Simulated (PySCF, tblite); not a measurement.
# C3H13BN2Si: geometry, infrared bands and NMR shifts

Wanted: the infrared bands and NMR shifts of C3H13BN2Si (`B[Si](C)(NC)NC`), by calculation.

Computed with tblite 0.8.0 and PySCF 2.14.0, with density-fitted response routines of our own, on a single molecule in the gas phase. Atoms count from 0, in the outputs and in this text.

## Step 1: Starting geometry

20 atoms, charge 0, multiplicity 1; geometry from: force field or distance geometry start.

Bonds of the start (Å): B0–Si1 1.93, Si1–C2 1.88, Si1–N3 1.78, N3–C4 1.45, Si1–N5 1.77, N5–C6 1.42, B0–H7 1.19, B0–H8 1.20, C2–H9 1.11, C2–H10 1.10, C2–H11 1.12, N3–H12 1.04, C4–H13 1.13, C4–H14 1.12, C4–H15 1.12, N5–H16 1.03, C6–H17 1.12, C6–H18 1.11, C6–H19 1.11.

## Step 2: Geometry optimisation with GFN2-xTB

What the job is given:

```
{"job": {"kind": "relax", "xc": "GFN2-xTB", "basis": "xTB"}, "charge": 0, "multiplicity": 1}
B     -0.167300    -0.202900     1.801500
Si     0.019300     0.306100    -0.049400
C      0.286300     2.150100    -0.261200
N      1.445700    -0.436100    -0.819000
C      2.236400    -1.268200     0.064100
N     -1.378100    -0.087900    -1.063200
C     -2.553300    -0.459800    -0.364300
H      0.645200    -0.827800     2.403500
H     -1.249100    -0.163200     2.308400
H     -0.291400     2.746500     0.469000
H      1.365600     2.357000    -0.263400
H     -0.092700     2.452600    -1.275700
H      2.090000     0.286700    -1.199000
H      3.246900    -1.340200    -0.435100
H      2.382400    -0.828100     1.078700
H      1.839200    -2.309800     0.126400
H     -1.121700    -0.656500    -1.877400
H     -2.382700    -0.940800     0.630900
H     -3.221700     0.427900    -0.286300
H     -3.104200    -1.194800    -0.991500
```

The run is started by

```sh
$ OMP_NUM_THREADS=1 python probes_run.py task.json out
```

This one command runs all jobs of the session in turn.

What it wrote:

```text
step      E/eV     max force
  0    -593.68979    2.040
  1    -593.92563    0.733
  2    -593.99849    0.509
  3    -594.05639    0.550
  4    -594.09025    0.419
  5    -594.11451    0.375
  6    -594.13363    0.333
  7    -594.15306    0.344
  8    -594.16975    0.318
  9    -594.18379    0.255
 10    -594.19601    0.285
 11    -594.20797    0.268
 12    -594.22135    0.332
 13    -594.23639    0.314
 14    -594.25092    0.248
 15    -594.26465    0.278
 16    -594.27921    0.315
 17    -594.29288    0.317
 18    -594.30346    0.220
 19    -594.30969    0.297
 20    -594.31621    0.332
 21    -594.32211    0.203
 22    -594.32993    0.141
 23    -594.33395    0.138
 24    -594.33888    0.127
 25    -594.34245    0.133
 26    -594.34794    0.182
 27    -594.35448    0.190
 28    -594.36105    0.215
 29    -594.36632    0.188
 30    -594.37118    0.218
 31    -594.37682    0.181
 32    -594.38163    0.132
 33    -594.38395    0.121
 34    -594.38577    0.110
 35    -594.38833    0.133
 36    -594.39125    0.120
 37    -594.39385    0.127
 38    -594.39608    0.126
 39    -594.39877    0.132
 40    -594.40241    0.172
 41    -594.40704    0.164
 42    -594.41174    0.193
 43    -594.41609    0.167
 44    -594.41944    0.140
 45    -594.42179    0.127
 46    -594.42331    0.107
 47    -594.42444    0.078
 48    -594.42560    0.096
 49    -594.42720    0.131
 50    -594.42939    0.135
 51    -594.43165    0.132
 52    -594.43412    0.143
 53    -594.43719    0.139
 54    -594.44057    0.150
 55    -594.44322    0.134
 56    -594.44383    0.216
 57    -594.44635    0.123
 58    -594.44785    0.096
 59    -594.45196    0.083
 60    -594.45454    0.134
 61    -594.45621    0.100
 62    -594.45786    0.090
 63    -594.45942    0.072
 64    -594.46049    0.067
 65    -594.46124    0.067
 66    -594.46180    0.050
 67    -594.46233    0.057
 68    -594.46299    0.056
 69    -594.46384    0.066
 70    -594.46471    0.064
 71    -594.46542    0.064
 72    -594.46602    0.069
 73    -594.46664    0.074
 74    -594.46729    0.053
 75    -594.46787    0.046
 76    -594.46826    0.044
 77    -594.46861    0.045
 78    -594.46918    0.060
 79    -594.46995    0.063
 80    -594.47075    0.055
 81    -594.47140    0.061
 82    -594.47191    0.046
 83    -594.47243    0.055
 84    -594.47315    0.077
 85    -594.47393    0.123
 86    -594.47485    0.082
 87    -594.47561    0.083
 88    -594.47621    0.077
 89    -594.47677    0.087
 90    -594.47737    0.094
 91    -594.47789    0.053
 92    -594.47833    0.057
 93    -594.47871    0.058
 94    -594.47916    0.091
 95    -594.47982    0.107
 96    -594.48089    0.085
 97    -594.48239    0.079
 98    -594.48339    0.074
 99    -594.48401    0.062
100    -594.48440    0.050
101    -594.48481    0.049
102    -594.48518    0.057
103    -594.48550    0.041
104    -594.48578    0.041
105    -594.48614    0.040
106    -594.48669    0.066
107    -594.48735    0.075
108    -594.48786    0.050
109    -594.48813    0.095
110    -594.48861    0.065
111    -594.48891    0.032
112    -594.48918    0.033
113    -594.48946    0.029
114    -594.48971    0.038
115    -594.48995    0.027
116    -594.49017    0.040
117    -594.49036    0.046
118    -594.49056    0.039
119    -594.49083    0.049
120    -594.49121    0.046
121    -594.49167    0.056
122    -594.49218    0.053
123    -594.49271    0.050
124    -594.49324    0.045
125    -594.49368    0.041
126    -594.49392    0.046
127    -594.49402    0.032
128    -594.49416    0.027
129    -594.49425    0.023
130    -594.49436    0.025
131    -594.49448    0.025
132    -594.49460    0.026
133    -594.49471    0.025
134    -594.49482    0.023
135    -594.49495    0.024
136    -594.49509    0.029
137    -594.49523    0.035
138    -594.49539    0.031
139    -594.49560    0.033
140    -594.49587    0.035
141    -594.49619    0.029
142    -594.49645    0.028
143    -594.49668    0.028
144    -594.49685    0.025
145    -594.49700    0.031
146    -594.49713    0.030
147    -594.49725    0.027
148    -594.49736    0.026
149    -594.49748    0.040
150    -594.49762    0.028
151    -594.49782    0.031
152    -594.49795    0.033
153    -594.49812    0.029
154    -594.49828    0.030
155    -594.49845    0.029
156    -594.49862    0.034
157    -594.49879    0.035
158    -594.49892    0.025
159    -594.49900    0.019
160    -594.49905    0.015
161    -594.49908    0.014
162    -594.49910    0.012
163    -594.49912    0.010
```

Hardware: 1 thread of Arm Neoverse N1, shared host.

Along the way: (not every step is listed)

```csv
step,energy from step 0 (eV),largest force (eV/Å)
0,0.0000,2.0404
1,-0.2358,0.7333
2,-0.3087,0.5088
3,-0.3666,0.5499
4,-0.4005,0.4189
5,-0.4247,0.3753
6,-0.4438,0.3333
7,-0.4633,0.3444
8,-0.4800,0.3182
23,-0.6442,0.1381
38,-0.7063,0.1262
53,-0.7474,0.1393
68,-0.7732,0.0563
83,-0.7826,0.0548
98,-0.7936,0.0737
113,-0.7997,0.0288
128,-0.8044,0.0270
143,-0.8069,0.0284
158,-0.8091,0.0247
159,-0.8092,0.0194
160,-0.8093,0.0150
161,-0.8093,0.0140
162,-0.8093,0.0122
163,-0.8093,0.0097
```

Close pairs (by a distance rule), those that changed most:

```csv
bond,before (Å),after (Å),change (Å)
Si1–C2,1.875,1.924,+0.048
B0–Si1,1.929,1.970,+0.041
Si1–N3,1.783,1.742,-0.040
C2–H11,1.124,1.086,-0.039
C4–H13,1.129,1.092,-0.037
N3–H12,1.040,1.009,-0.032
C6–H17,1.118,1.088,-0.031
Si1–N5,1.771,1.741,-0.030
```

The end geometry stands in the next job.

## Step 3: Vibrational analysis with GFN2-xTB

What the job is given:

```
{"job": {"kind": "ir", "xc": "GFN2-xTB", "basis": "xTB"}, "charge": 0, "multiplicity": 1}
B     -0.107706    -0.005519     2.121178
Si     0.118891     0.337305     0.194706
C      0.047932     2.216651    -0.209001
N      1.607288    -0.154269    -0.566344
C      2.161199    -1.471334    -0.359319
N     -1.031124    -0.614407    -0.700416
C     -2.459828    -0.548442    -0.510128
H      0.756889    -0.469618     2.759380
H     -1.083334     0.265422     2.707207
H     -0.954096     2.597865    -0.036223
H      0.725119     2.800040     0.408222
H      0.298060     2.410554    -1.247677
H      2.337539     0.539942    -0.613068
H      2.863914    -1.714872    -1.159263
H      2.684370    -1.570384     0.600077
H      1.348083    -2.192591    -0.378319
H     -0.796106    -0.806691    -1.663956
H     -2.670291    -0.400986     0.546745
H     -2.923933     0.274939    -1.067278
H     -2.928017    -1.482927    -0.829559
```

What it wrote:

```text
mode    cm-1     km/mol
  1     -19.5      0.05
  2      56.9      0.67
  3      77.9      0.39
  4     113.1      0.05
  5     119.8      1.97
  6     123.7      1.20
  7     132.0      0.15
  8     152.8      1.05
  9     175.3      1.27
 10     192.8      2.13
 11     239.2     13.59
 12     299.4     18.11
 13     351.2     17.01
 14     517.8     96.04
 15     526.3     82.14
 16     597.6      4.25
 17     644.4      2.70
 18     690.0     81.33
 19     728.9     44.89
 20     752.0     17.51
 21     767.6     38.23
 22     823.1    180.37
 23     845.4    175.95
 24    1060.7     19.98
 25    1063.6     24.87
 26    1110.5      6.55
 27    1113.0      6.20
 28    1146.5    123.90
 29    1155.1     49.35
 30    1200.6     19.60
 31    1352.0     57.01
 32    1362.6     35.58
 33    1368.9     20.12
 34    1417.7      1.56
 35    1421.1      3.24
 36    1493.7      1.76
 37    1496.3      3.21
 38    1500.0      0.74
 39    1504.8      0.22
 40    1505.8      1.21
 41    1509.1      1.10
 42    2642.1     63.62
 43    2665.5    124.50
 44    2881.9    101.46
 45    2885.8     67.27
 46    2956.3     68.70
 47    2963.3     66.49
 48    3028.0     29.56
 49    3032.8     33.30
 50    3034.1     39.85
 51    3039.5     41.82
 52    3042.2     27.43
 53    3426.2      5.04
 54    3449.6      5.87
```

Hardware: 1 thread of Arm Neoverse N1, shared host.

Which atoms move in the most intense modes:

```csv
cm⁻¹,km/mol,atoms
518,96.0,"H16 66 %, N5 14 %"
526,82.1,"H12 63 %, N3 16 %"
690,81.3,"C2 21 %, Si1 19 %, H7 17 %, B0 16 %"
823,180.4,"Si1 28 %, H10 19 %, H11 16 %, N5 10 %"
845,175.9,"Si1 30 %, H9 21 %, N3 11 %"
1146,123.9,"N3 35 %, C4 30 %"
2666,124.5,"H8 53 %, H7 36 %, B0 11 %"
2882,101.5,H14 90 %
```

## Step 4: Nuclear shieldings: PBE0/pcSseg-1

The job, as its differences from that of step 3:

```diff
@@ -1,2 +1,2 @@
-{"job": {"kind": "ir", "xc": "GFN2-xTB", "basis": "xTB"}, "charge": 0, "multiplicity": 1}
+{"job": {"kind": "nmr", "xc": "PBE0", "basis": "pcSseg-1"}, "charge": 0, "multiplicity": 1}
 B     -0.107706    -0.005519     2.121178
```

Method: GIAO PBE0/pcSseg-1 NMR shielding, non-relativistic, gas phase.

What it wrote:

```text
coarse grid: 16152 points
cycle   1  E = -545.3972680052  dE =  4.293e-01  |g| = 5.740e-01  |ddm| = 3.828e+00
cycle   2  E = -545.3531432374  dE =  4.412e-02  |g| = 7.327e-01  |ddm| = 1.405e+00
cycle   3  E = -545.4752033902  dE = -1.221e-01  |g| = 8.362e-02  |ddm| = 8.959e-01
cycle   4  E = -545.4766294690  dE = -1.426e-03  |g| = 3.061e-02  |ddm| = 1.050e-01
cycle   5  E = -545.4768419186  dE = -2.124e-04  |g| = 6.818e-03  |ddm| = 3.064e-02
cycle   6  E = -545.4768536607  dE = -1.174e-05  |g| = 2.034e-03  |ddm| = 8.839e-03
cycle   7  E = -545.4768546069  dE = -9.462e-07  |g| = 6.075e-04  |ddm| = 2.422e-03
final grid: 148584 points
cycle   8  E = -545.5115329279  dE = -3.959e-05  |g| = 9.516e-03  |ddm| = 2.595e-02
cycle   9  E = -545.5115248467  dE =  8.081e-06  |g| = 1.137e-02  |ddm| = 1.977e-02
cycle  10  E = -545.5115547112  dE = -2.986e-05  |g| = 1.236e-03  |ddm| = 1.138e-02
cycle  11  E = -545.5115550596  dE = -3.485e-07  |g| = 2.464e-04  |ddm| = 1.357e-03
cycle  12  E = -545.5115550718  dE = -1.219e-08  |g| = 5.995e-05  |ddm| = 2.373e-04
cycle  13  E = -545.5115550728  dE = -9.911e-10  |g| = 2.050e-05  |ddm| = 8.495e-05
converged SCF energy = -545.5115550728

GIAO shielding tensors (ppm)
atom      isotropic    diamagn.    paramagn.     s11        s22        s33       span
  0 B      -11.898     201.389    -213.288   -135.074    -56.215    155.595    290.669
  1 Si     359.576     882.308    -522.732    313.329    346.856    418.542    105.214
  2 C      187.610     257.033     -69.423    179.407    187.395    196.029     16.622
  3 N      239.161     324.652     -85.492    206.645    248.781    262.055     55.410
  4 C      155.163     243.286     -88.123    130.799    147.671    187.018     56.219
  5 N      248.301     325.659     -77.358    187.646    249.182    308.075    120.429
  6 C      155.805     242.418     -86.613    131.942    148.750    186.722     54.780
  7 H       21.076      31.727     -10.652      7.418     27.258     28.551     21.134
  8 H       21.270      31.610     -10.340      7.467     27.488     28.854     21.386
  9 H       31.615      32.268      -0.654     26.907     29.565     38.372     11.465
 10 H       32.164      32.061       0.103     28.086     29.705     38.702     10.616
 11 H       31.811      32.828      -1.017     27.941     29.751     37.742      9.801
 12 H       31.867      34.829      -2.962     22.433     32.122     41.047     18.614
 13 H       28.920      28.096       0.824     23.860     26.773     36.127     12.267
 14 H       28.574      28.882      -0.308     22.873     26.431     36.417     13.544
 15 H       28.896      30.464      -1.569     23.792     28.876     34.019     10.227
 16 H       32.069      35.282      -3.213     22.567     32.126     41.514     18.947
 17 H       29.015      29.839      -0.824     24.616     27.040     35.390     10.773
 18 H       28.713      28.543       0.170     23.286     27.095     35.758     12.472
 19 H       28.842      27.728       1.114     23.427     26.878     36.222     12.794
```

Wall time 61 s (1 thread of Arm Neoverse N1, shared host); peak memory 0.8 GiB.

The references, computed at this level on geometries of the same kind, shield at (ppm): 1H TMS 31.72, 13C TMS 186.9, 29Si TMS 349.2, 15N NH3 267.7, 11B BF3·OEt2 100.1. Their shielding less the atom's gives the shift. The references are single molecules in the gas phase, so shifts against H2O, NH3, PH3, H3PO4 or CFCl3 are not on the usual liquid scales and can be off by tens of ppm. Atoms listed in one row are averaged.

```csv
atoms,environment,σ (ppm),δ (ppm),δ scaled to CDCl3
"C4, C6",methyl carbon bonded to N,155.5,31.4,28.8
C2,methyl carbon bonded to Si,187.6,-0.7,-2.6
"H7, H8",hydrogen on a boron bonded to Si,21.17,10.54,–
"H13, H14, H15, H17, H18, H19",hydrogen on a methyl carbon bonded to N,28.83,2.89,2.83
"H9, H10, H11",hydrogen on a methyl carbon bonded to Si,31.86,-0.15,-0.03
"H12, H16","hydrogen on a nitrogen bonded to C, Si",31.97,-0.25,–
B0,"boron bonded to Si, 2 H",-11.9,112.0,–
Si1,"silicon bonded to C, B, 2 N",359.6,-10.4,–
"N3, N5","nitrogen bonded to C, Si, H",243.7,24.0,–
```

The scaled column applies a straight-line fit of computed shieldings to shifts measured in CDCl3 (root-mean-square error 0.16 ppm for H, 1.9 ppm for C).

The run also stored atomic charges by several schemes (e):

```csv
atoms,Mulliken,IAO,Hirshfeld,ESP fit
B0,-0.22,-0.25,0.08,0.26
Si1,0.99,1.14,0.37,0.78
C2,-0.64,-0.74,-0.23,-0.78
"N3, N5",-0.69,-0.67,-0.25,-0.71
"C4, C6",-0.10,-0.30,-0.07,-0.10
```

Mayer bond orders: B0–Si1 0.95, Si1–C2 0.90, Si1–N3 0.96, N3–C4 0.98, Si1–N5 0.99, N5–C6 0.99.

## Step 5: Results

```
                                                               quantity                          value
                              strongest single infrared mode (GFN2-xTB)           823 cm⁻¹, 180 km/mol
                                           zero-point energy (GFN2-xTB)                 102.6 kcal/mol
13C shifts against TMS (PBE0/pcSseg-1, means over atoms taken as alike)                 31.4, -0.7 ppm
 1H shifts against TMS (PBE0/pcSseg-1, means over atoms taken as alike)  10.54, 2.89, -0.15, -0.25 ppm
                            11B shifts against BF3·OEt2 (PBE0/pcSseg-1)                      112.0 ppm
                                29Si shifts against TMS (PBE0/pcSseg-1)                      -10.4 ppm
15N shifts against NH3 (PBE0/pcSseg-1, means over atoms taken as alike)                       24.0 ppm
```

The optimisation took 163 steps and gained 0.809 eV; among the close pairs (by a distance rule), Si1–C2 changed most, from 1.875 to 1.924 Å. The lowest mode is slightly imaginary (20i cm⁻¹), a soft motion within the noise of the Hessian, so the minimum is not strictly shown. The strongest single mode, at 823 cm⁻¹, is carried by Si1, H10, H11, N5. GFN2-xTB is a fitted tight-binding method: band positions and strengths are rough. Its intensities can rank the bands wrongly. The most deshielded carbon is C4, C6 (mean) (methyl carbon bonded to N), at 31.4 ppm: deshielded by the electronegative neighbour. At PBE0/pcSseg-1: The widest tensor belongs to B0: span 291 ppm, with a paramagnetic part of -213 ppm.
